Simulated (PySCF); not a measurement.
# C₃HN₂O₂Se−: NMR shifts and electronic excitations in gas and solvents, part 2 of 2

PySCF 2.14.0. Atoms count from 0. The steps go on from the part before.

## 5. Ultraviolet spectrum: PBE0/def2-SVPD

The job: settings as JSON, then the geometry in Å.

```
{"job": {"kind": "uv", "xc": "PBE0", "basis": "def2-SVPD", "dynamic": true, "nstates": 6, "ntriplets": 0}, "charge": -1, "multiplicity": 1}
O     -2.286279    -1.247898     0.014028
C     -1.617764    -0.231691     0.207154
O     -1.933717     0.910482     0.596671
C     -0.081230    -0.335518    -0.074544
C      0.769904     0.835596     0.073544
N      2.042144     0.712929    -0.166147
Se     2.294848    -1.025368    -0.632937
N      0.530091    -1.426514    -0.441451
H      0.334285     1.790169     0.383546
```

With the program's defaults for keys left out, this is: TDDFT PBE0/def2-SVPD, vertical, gas phase, core orbitals frozen in the response.

Output:

```text
coarse grid: 45944 points
cycle   1  E = -2774.9978768870  dE =  5.632e-01  |g| = 1.063e+00  |ddm| = 5.107e+00
cycle   2  E = -2769.0587826336  dE =  5.939e+00  |g| = 3.927e+00  |ddm| = 9.968e+00
cycle   3  E = -2775.0707402116  dE = -6.012e+00  |g| = 7.646e-01  |ddm| = 9.681e+00
cycle   4  E = -2775.2181679231  dE = -1.474e-01  |g| = 2.807e-01  |ddm| = 1.500e+00
cycle   5  E = -2775.2290044357  dE = -1.084e-02  |g| = 1.812e-01  |ddm| = 7.049e-01
cycle   6  E = -2775.2359475268  dE = -6.943e-03  |g| = 6.097e-02  |ddm| = 2.997e-01
cycle   7  E = -2775.2366936714  dE = -7.461e-04  |g| = 2.908e-02  |ddm| = 1.050e-01
cycle   8  E = -2775.2368768774  dE = -1.832e-04  |g| = 5.626e-03  |ddm| = 4.374e-02
cycle   9  E = -2775.2368817385  dE = -4.861e-06  |g| = 4.429e-03  |ddm| = 1.581e-02
cycle  10  E = -2775.2368862134  dE = -4.475e-06  |g| = 1.025e-03  |ddm| = 6.714e-03
final grid: 96472 points
cycle  11  E = -2775.2368684594  dE =  5.775e-07  |g| = 1.999e-03  |ddm| = 5.964e-03
cycle  12  E = -2775.2368655575  dE =  2.902e-06  |g| = 4.269e-03  |ddm| = 7.234e-03
cycle  13  E = -2775.2368693008  dE = -3.743e-06  |g| = 3.219e-04  |ddm| = 4.845e-03
cycle  14  E = -2775.2368693262  dE = -2.541e-08  |g| = 6.962e-05  |ddm| = 5.105e-04
cycle  15  E = -2775.2368693270  dE = -8.772e-10  |g| = 2.504e-05  |ddm| = 1.081e-04
converged SCF energy = -2775.2368693270

Static polarisability (au): isotropic 90.054, principal 55.466 87.091 127.606

Singlet excitations
state   eV       nm        f      main configurations
  1   3.0825    402.2   0.00001   H->L 0.60, H-1->L 0.39
  2   3.1770    390.3   0.00030   H-1->L 0.60, H->L 0.39
  3   3.7446    331.1   0.00782   H-2->L 0.97
  4   4.0398    306.9   0.01143   H->L+1 0.87, H-1->L+1 0.10
  5   4.1734    297.1   0.00748   H-1->L+1 0.83, H->L+1 0.12
  6   4.4853    276.4   0.00005   H-2->L+1 0.85, H-3->L+1 0.14
```

It took 65 s on 1 thread of Arm Neoverse N1, shared host; peak memory 0.8 GiB.

The orbitals next to the gap, with their largest atomic shares:

```
orbital     eV                       atoms
 HOMO−3  -3.71  Se6 54 %, C3 12 %, C4 12 %
 HOMO−2  -2.80   O2 44 %, O0 42 %, C1 12 %
 HOMO−1  -2.51     O2 66 %, C1 9 %, C3 9 %
   HOMO  -2.40    O0 71 %, O2 10 %, C1 8 %
   LUMO   1.89  N7 24 %, N5 23 %, Se6 18 %
 LUMO+1   2.47  Se6 76 %, N7 10 %, N5 10 %
 LUMO+2   3.18                    Se6 89 %
```

With each of the 6 states as a Gaussian band of 0.4 eV half-width at 1/e, the curve within the window shown has maxima at 309 nm (ε 920) L/(mol cm). Beyond the last state computed it falls off for lack of states. The curve at chosen wavelengths:

```tsv
nm	ε (L/mol/cm)
259	45
269	160
278	352
288	619
297	818
307	919
317	880
326	764
336	597
345	448
355	306
365	199
374	131
384	81
393	52
403	33
413	21
422	14
432	10
441	7
451	5
461	3
470	2
480	1
489	1
499	1
```

Leading natural transition orbitals of singlet state 4: the hole lies on O0 69 %; C3 11 %; O2 8 %; the particle on Se6 64 %; N5, N7 about 15 % each.

Leading natural transition orbitals of singlet state 1: the hole lies on O0 50 %; O2 19 %; C3 15 %; the particle on N5, N7 about 23 % each; Se6 16 %; C3 16 %.

Ground-state properties from the same run:

```
           property  computed
polarisability (Å³)     13.34
 HOMO–LUMO gap (eV)      4.29
      −ε(HOMO) (eV)      2.40
C6 with itself (au)      2829
```

The fields below are evaluated on a grid from the run's orbitals.

Frontier orbitals at PBE0/def2-SVPD, with the share of their density that lies nearest to each atom:

```
orbital  energy (eV)                                                   lies on
   HOMO        -2.40                                          O0 75 %; O2 11 %
   LUMO         1.89  N5, N7 about 23 % each; Se6 17 %; C3, C4 about 14 % each
```

ELF in a plane through or near 9 of the atoms.

Ten even steps from '0' (0.00) to '9' (1.00):
```
0000000000000000000000000000
0000000000000000000000000000
0000000000000000000000000000
0000000000024300000000000000
0000000000199970012221100000
0000256410399980056664310000
0002688852399980288887631000
0004799976524840286478741000
0002589457782640167687520000
0000157537758965544751000000
0000124563025276924363321000
0002432433347536746878865100
0026734752764772126468875100
0127862533753572037888853000
0025887433489994026876531000
0013577421279983002443200000
0000111000035650000000000000
0000000000001000000000000000
0000000000000000000000000000
0000000000000000000000000000
```
The map spans 9.9 Å across and 8.9 Å up, centred on the molecule. Atoms in the plane (x, y in Å): O0 (2.3, -1.2), C1 (1.6, -0.1), O2 (2.0, 1.1), C3 (0.1, -0.3), C4 (-0.8, 0.8), N5 (-2.1, 0.6), Se6 (-2.3, -1.2), N7 (-0.5, -1.5), H8 (-0.4, 1.8).

On the surface of density 0.002 e/bohr³ the electrostatic potential runs from -6.19 V near O0 to -2.06 V near Se6.

## 6. Excited states and response: PBE0/def2-SVPD in chloroform

The job, as its differences from that of step 5:

```diff
@@ -1,2 +1,2 @@
-{"job": {"kind": "uv", "xc": "PBE0", "basis": "def2-SVPD", "dynamic": true, "nstates": 6, "ntriplets": 0}, "charge": -1, "multiplicity": 1}
+{"job": {"kind": "uv", "xc": "PBE0", "basis": "def2-SVPD", "solvent": "chloroform", "nstates": 6, "ntriplets": 0}, "charge": -1, "multiplicity": 1}
 O     -2.286279    -1.247898     0.014028
```

Method: TDDFT PBE0/def2-SVPD, vertical, IEF-PCM chloroform (non-equilibrium linear response), core orbitals frozen in the response.

Output:

```text
coarse grid: 45944 points
cycle   1  E = -2775.0938668260  dE =  4.675e-01  |g| = 1.041e+00  |ddm| = 5.109e+00
cycle   2  E = -2774.5900394258  dE =  5.038e-01  |g| = 1.872e+00  |ddm| = 3.992e+00
cycle   3  E = -2775.3047008224  dE = -7.147e-01  |g| = 1.715e-01  |ddm| = 2.901e+00
cycle   4  E = -2775.3062367640  dE = -1.536e-03  |g| = 1.577e-01  |ddm| = 3.938e-01
cycle   5  E = -2775.3110966944  dE = -4.860e-03  |g| = 3.003e-02  |ddm| = 1.834e-01
cycle   6  E = -2775.3112722319  dE = -1.755e-04  |g| = 1.096e-02  |ddm| = 5.077e-02
cycle   7  E = -2775.3113000489  dE = -2.782e-05  |g| = 3.764e-03  |ddm| = 1.924e-02
cycle   8  E = -2775.3113028499  dE = -2.801e-06  |g| = 1.461e-03  |ddm| = 6.212e-03
final grid: 96472 points
cycle   9  E = -2775.3112841336  dE =  1.800e-06  |g| = 3.177e-03  |ddm| = 8.197e-03
cycle  10  E = -2775.3112744395  dE =  9.694e-06  |g| = 7.170e-03  |ddm| = 1.342e-02
cycle  11  E = -2775.3112864897  dE = -1.205e-05  |g| = 3.353e-04  |ddm| = 9.354e-03
cycle  12  E = -2775.3112865163  dE = -2.664e-08  |g| = 4.640e-05  |ddm| = 4.756e-04
cycle  13  E = -2775.3112865167  dE = -4.106e-10  |g| = 1.985e-05  |ddm| = 8.393e-05
converged SCF energy = -2775.3112865167

Static polarisability (au): isotropic 110.801, principal 66.612 110.239 155.553

Singlet excitations
state   eV       nm        f      main configurations
  1   3.6704    337.8   0.00010   H->L 0.98
  2   3.9118    316.9   0.00056   H-1->L 0.96
  3   4.5129    274.7   0.07853   H-2->L 0.89
  4   4.6599    266.1   0.08006   H-3->L 0.88
  5   4.8125    257.6   0.00088   H-2->L+1 0.54, H-3->L+1 0.40
  6   4.9797    249.0   0.00004   H-4->L 0.95
```

It took 45 s on 1 thread of Arm Neoverse N1, shared host; peak memory 0.87 GiB.

Key values: HOMO -6.09 eV, LUMO -1.08 eV; lowest singlet 3.67 eV.

## 7. Ultraviolet spectrum: PBE0/def2-SVPD in methanol

The job, as its differences from that of step 6:

```diff
@@ -1,2 +1,2 @@
-{"job": {"kind": "uv", "xc": "PBE0", "basis": "def2-SVPD", "solvent": "chloroform", "nstates": 6, "ntriplets": 0}, "charge": -1, "multiplicity": 1}
+{"job": {"kind": "uv", "xc": "PBE0", "basis": "def2-SVPD", "solvent": "methanol", "nstates": 6, "ntriplets": 0}, "charge": -1, "multiplicity": 1}
 O     -2.286279    -1.247898     0.014028
```

Level: TDDFT PBE0/def2-SVPD, vertical, IEF-PCM methanol (non-equilibrium linear response), core orbitals frozen in the response.

Output:

```text
coarse grid: 45944 points
cycle   1  E = -2775.1182758145  dE =  4.431e-01  |g| = 1.035e+00  |ddm| = 5.109e+00
cycle   2  E = -2774.7161647576  dE =  4.021e-01  |g| = 1.762e+00  |ddm| = 3.718e+00
cycle   3  E = -2775.3278215187  dE = -6.117e-01  |g| = 1.152e-01  |ddm| = 2.602e+00
cycle   4  E = -2775.3278482186  dE = -2.670e-05  |g| = 1.181e-01  |ddm| = 2.954e-01
cycle   5  E = -2775.3307174937  dE = -2.869e-03  |g| = 2.057e-02  |ddm| = 1.401e-01
cycle   6  E = -2775.3307914923  dE = -7.400e-05  |g| = 8.601e-03  |ddm| = 3.602e-02
cycle   7  E = -2775.3308092554  dE = -1.776e-05  |g| = 1.720e-03  |ddm| = 1.394e-02
cycle   8  E = -2775.3308097282  dE = -4.728e-07  |g| = 1.135e-03  |ddm| = 3.767e-03
final grid: 96472 points
cycle   9  E = -2775.3307918909  dE =  1.022e-06  |g| = 2.424e-03  |ddm| = 6.964e-03
cycle  10  E = -2775.3307866695  dE =  5.221e-06  |g| = 5.341e-03  |ddm| = 9.983e-03
cycle  11  E = -2775.3307932436  dE = -6.574e-06  |g| = 2.127e-04  |ddm| = 6.880e-03
cycle  12  E = -2775.3307932533  dE = -9.662e-09  |g| = 3.688e-05  |ddm| = 2.672e-04
cycle  13  E = -2775.3307932536  dE = -2.983e-10  |g| = 1.146e-05  |ddm| = 5.958e-05
converged SCF energy = -2775.3307932536

Static polarisability (au): isotropic 121.163, principal 73.665 121.594 168.229

Singlet excitations
state   eV       nm        f      main configurations
  1   3.8616    321.1   0.00012   H->L 0.98
  2   4.1715    297.2   0.00083   H-1->L 0.87, H-2->L 0.10
  3   4.6098    269.0   0.17433   H-2->L 0.83, H-1->L 0.09
  4   4.8596    255.1   0.00289   H-3->L 0.98
  5   4.8835    253.9   0.00034   H-2->L+1 0.78, H-1->L+1 0.13
  6   5.0224    246.9   0.00001   H-4->L 0.92
```

Run time: 44 s. Hardware: 1 thread of Arm Neoverse N1, shared host; peak memory 0.89 GiB.

This run: HOMO -6.96 eV, LUMO -1.74 eV; lowest singlet 3.86 eV.

## 8. Run by run: NMR shifts

Shifts (ppm) of some atoms, chosen among heavy atoms and hydrogens apart, means over like atoms, with basis size and wall time:

```
                        run     C3     C1    H8     O0     N5   Se6  functions  time
PBE0/pcSseg-1 in chloroform  181.9  163.1  9.20  331.3  419.2  1682        165  37 s
  PBE0/pcSseg-1 in methanol  180.6  164.2  9.23  326.7  421.3  1715        165  28 s
```

The continuum's effect on the ground state:

```
   solvent      ε  polarisation energy (Eh)
chloroform   4.71                   -0.0788
  methanol  32.61                   -0.1009
```

## 9. Run by run: electronic excitations

Excitations and ground-state properties, with basis size and wall time:

```
                         run  lowest singlet (eV)  brightest (eV)      f  gap (eV)  α (Å³)  functions  time
              PBE0/def2-SVPD                 3.08            4.04  0.011      4.29   13.34        195  65 s
PBE0/def2-SVPD in chloroform                 3.67            4.66  0.080      5.01   16.42        195  45 s
  PBE0/def2-SVPD in methanol                 3.86            4.61  0.174      5.23   17.95        195  44 s
```

The continuum's effect on the ground state:

```
   solvent      ε  polarisation energy (Eh)
chloroform   4.71                   -0.0777
  methanol  32.61                   -0.1002
```

## 10. Outcome

What follows sums up all 2 parts.

```
                                                                           quantity                        value
                                               rotational constants (main isotopes)         4.33, 0.86, 0.72 GHz
                                 13C shifts against TMS (PBE0/pcSseg-1, chloroform)      181.9, 169.6, 163.1 ppm
                                  1H shifts against TMS (PBE0/pcSseg-1, chloroform)                     9.20 ppm
17O shifts against H2O (PBE0/pcSseg-1, chloroform, means over atoms taken as alike)                    331.3 ppm
                                 15N shifts against NH3 (PBE0/pcSseg-1, chloroform)             425.7, 419.2 ppm
                              77Se shifts against Me2Se (PBE0/pcSseg-1, chloroform)                     1682 ppm
                                                    lowest singlet (PBE0/def2-SVPD)  3.08 eV (402 nm), f = 0.000
                                           brightest single state of those computed  state 4, 4.04 eV, f = 0.011
                                                          range of the shift of Se6             1682 to 1715 ppm
                                                        range of the lowest singlet              3.08 to 3.86 eV
```

Over 8 steps the energy fell by 0.162 eV; of the close pairs, C1–C3 changed most, 1.631 to 1.566 Å. No frequency check was run at this level, so the end point may be a saddle. At PBE0/pcSseg-1: Shielding is most anisotropic at Se6 (span 996 ppm, paramagnetic term -2874 ppm). NICS(1)zz of -26 ppm above the planar ring from C3 marks a diatropic (aromatic) ring current. The first singlet state (HOMO→LUMO 0.60, HOMO−1→LUMO 0.39) lies at 3.08 eV and is dark; of the 6 states computed, the strongest absorption comes from state 4 at 4.04 eV. The lowest singlet lies above −ε(HOMO); no detachment energy was computed, so the anion's states may not be bound. Across the 2 runs the shift of Se6 moves most, between 1682 (PBE0/pcSseg-1 in chloroform) and 1715 ppm (PBE0/pcSseg-1 in methanol). Part of that comes from the computed reference. The continuum holds electrostatics alone: no hydrogen bonds to the solvent, and the gas-phase geometry is kept. The lowest singlet runs from 3.08 eV (PBE0/def2-SVPD) to 3.86 eV (PBE0/def2-SVPD in methanol), while the orbital gap spans 4.29 to 5.23 eV. The lowest state need not be the same one in every run. Spin-orbit coupling is left out, which matters for shieldings and couplings at and beside the heavy atoms.
